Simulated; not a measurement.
# AlBP2: from a guess to a relaxed structure, part 2 of 2

Where does this trial cell of AlBP2 go when cell and atoms are let free?

DFT PBE, scalar-relativistic, plane waves, PAW.

### Step 4. Final relaxation

The end of the coarse run is made exact in the group found at a tolerance of 0.06 Å and reduced to its primitive cell.

File input.yaml:

```yaml
crystal:
  lattice:
    - [3.5018370889, 0.0, 0.0]
    - [0.0, 3.5018370889, 0.0]
    - [0.0, 0.0, 5.2338067514]
  atoms:
    - { symbol: Al, position: [0.5, 0.5, 0.5] }
    - { symbol: B, position: [0.0, 0.0, 0.0] }
    - { symbol: P, position: [0.0, 0.5, 0.207767269] }
    - { symbol: P, position: [0.5, 0.0, 0.792232731] }
basis:
  ecutwfc: 420
kpoints:
  mp_grid: { grid: [8, 8, 6] }
hamiltonian:
  xc: pbe
scf:
  occupations: { method: gaussian, width: 0.02 }
output:
  forces: true
  stress: true
  eigenvalues: true
  write_density: true
  write_potential: true
  elf: true
  volumetric_format: npy
relax:
  adjacent_minimum: "off"
  f_tol: 0.01
  max_steps: 80
  cell: { stress_tol: 0.05 }
```

Launch:

```sh
> dft run input.yaml --threads 1 --pin off --max-ram 2560MiB --backend cpu --events-out ev --progress --plain --runs-dir out
```

The program printed (excerpt; [...] marks lines left out):

```text
Warning: RAYON_NUM_THREADS=1 ignored (pool sized by the plan → 1); use --threads N
[...]
Pseudopotentials: kind: paw
Pseudopotential: Al, paw, valence charge 3, recommended cutoff 420 eV (normal), Al.paw
Pseudopotential: B, paw, valence charge 3, recommended cutoff 420 eV (normal), B.paw
Pseudopotential: P, paw, valence charge 5, recommended cutoff 420 eV (normal), P.paw
Functional definition: PBE
[...]
Crystal: 4 atoms, lattice volume = 64.181 Å³
Basis set: ecut = 420 eV, 1261 PW (Γ), exchange–correlation on 48×48×72 points (8 copies of the dense FFT grid, shifted against one another)
Bands: 12, of which v1, the nominal top of the filled ones, is band 8 counted from 1 (7 counted from 0)
Symmetry: 8 space group operations
Space group: P-4m2 (ITA 115), of the structure as read, at distance tolerance 4.0e-5 Å
k-points: 60 of 384 (time reversal used)
[...]
        0.000000       0.000000      -0.008156
  P = ⅓ Tr σ = -0.0125 GPa (-0.125 kbar)
--- Band table (eV; the first three rows and the last of 60) ---
  k-point 0: bands = ["-6.5825", "-3.1396", "-0.2081", "3.5144", "3.5144", "6.6364", "7.2214", "7.2214", "7.9957", "8.2873", "10.6154", "10.6268"]
[...]
--- Relaxed structure (3 steps of the walk, 3 accepted, 1 SCFs on fresh bases) ---
  F+E_penalty+E_count = -2205.83912944 eV   max|allowed force component| = 2.736e-3 eV/Å   (the final SCF, on the basis selected at the relaxed cell)
  cell:  # Å, volume = 64.1505 Å³
    - [3.499201923999451, -3.895366383769222e-34, -3.1891734136039457e-19]
    - [-3.895366383769222e-34, 3.499201923999451, -2.105603450686066e-34]
    - [-4.76650310101915e-19, -3.1470114903128127e-34, 5.239164424247661]
  atoms:
    - { symbol: Al, position: [0.5, 0.5, 0.5] }
    - { symbol: B, position: [1.1018875630925721e-33, -1.0655804860477985e-34, -5.178841252571531e-21] }
    - { symbol: P, position: [-2.3743149568851584e-21, 0.5, 0.20782450461384178] }
    - { symbol: P, position: [0.5, -5.156034609908702e-35, 0.7921754953861583] }
```

It took 27 s on 1 thread of AMD EPYC 7R43 (Zen 3), shared host; peak memory 0.42 GiB.

Relaxation path:

| step | E - E(step 1) (eV/cell) | largest force component (eV/Å) | pressure (GPa) | volume (Å³) |
| --- | --- | --- | --- | --- |
| 1 | 0.0000 | 0.0083 | -0.05 | 64.18 |
| 2 | 0.0000 | 0.0202 | -0.02 | 64.15 |
| 3 | -0.0001 | 0.0027 | -0.01 | 64.15 |
| 4 | -0.0001 | 0.0027 | -0.01 | 64.15 |

Step 1 is the start. Step 4 repeats the geometry before it on a plane-wave basis chosen anew for that cell, so its energy need not be comparable with the rows above.

|  | before | after | change |
| --- | --- | --- | --- |
| a (Å) | 3.502 | 3.499 | -0.1 % |
| b (Å) | 3.502 | 3.499 | -0.1 % |
| c (Å) | 5.234 | 5.239 | +0.1 % |
| volume (Å³/atom) | 16.05 | 16.04 | 0.0 % |
| shortest distance (Å) | 2.061 | 2.061 | 0.0 % |
| space group (0.01 Å) | P-4m2 | P-4m2 | same |

Forces and stress were held to the start's 8 operations: a distortion of lower symmetry was not tested.

Density in a lattice plane of the grid's cell (edges 3.50 and 5.24 Å, at 0.500 of the third edge), which holds Al and P.

Values in e/Å³, 12 rows by 8 columns:
```
0.09 0.08 0.06 0.06 0.06 0.06 0.06 0.08
0.04 0.04 0.06 0.09 0.11 0.09 0.06 0.04
0.03 0.04 0.08 0.15 0.18 0.15 0.08 0.04
0.04 0.05 0.11 0.19 0.23 0.19 0.11 0.05
0.07 0.09 0.13 0.12 0.10 0.12 0.13 0.09
0.17 0.19 0.20 0.09 0.06 0.09 0.20 0.19
0.42 0.43 0.40 0.21 0.10 0.21 0.40 0.43
0.74 0.81 0.61 0.35 0.23 0.35 0.61 0.81
0.16 0.65 0.67 0.30 0.18 0.30 0.67 0.65
0.14 0.50 0.51 0.20 0.11 0.20 0.51 0.50
0.60 0.54 0.28 0.10 0.06 0.10 0.28 0.54
0.31 0.23 0.12 0.06 0.04 0.06 0.12 0.23
```
Columns run along the first of these edges and rows up along the second, over one cell in 8 and 12 even steps from the bottom left corner. Atoms in the plane (fractional): Al at (0.50, 0.50), P at (1.00, 0.21).

ELF in the same plane.

Ten even steps from '0' (0.01) to '9' (0.95):
```
3321000000000123
1000000000000000
0000000111000000
0000011222110000
0000122333221000
0001123444321100
0001222222222100
1112110000011211
3333200010002333
5566520121025665
7789861010168987
8899995101599998
7899998424899998
2589998545899985
0059997535799950
0027886323688720
0036774212477630
3466652101256664
7766421000124667
6653210000012356
```
Columns run along the first of these edges and rows up along the second, over one cell in 16 and 20 even steps from the bottom left corner. Atoms in the plane (fractional): Al at (0.50, 0.50), P at (1.00, 0.21).

Both are smooth fields of the valence electrons: close to the nuclei they are not physical.

Outside the cores ELF peaks at 0.95 on the P–Al line, 1.0 Å from P; 0.94 on the P–B line, 0.9 Å from P.

### Step 5. Outcome

What follows sums up all 2 parts. Changes of volume or cell count from the first structure of part 1.

| quantity | value |
| --- | --- |
| symmetry at the end (tolerance 0.02 Å) | space group P-4m2 (No. 115) |
| conventional cell | a = 3.499 Å, b = 3.499 Å, c = 5.239 Å, α = 90.00°, β = 90.00°, γ = 90.00° |
| volume | 16.04 Å³/atom |
| energy over the elements, black P | -0.27 eV/atom |
| gap on the mesh | 0.77 eV |

What this shows: The space group P-4m2 (No. 115) is kept, and the volume per atom grows by 1.2 % from the first guess. A negative formation energy is needed for stability but isn't enough; other structures and compounds were not set against it here. No finished test with a distortion of lower symmetry is shown, so the end may be a saddle point.
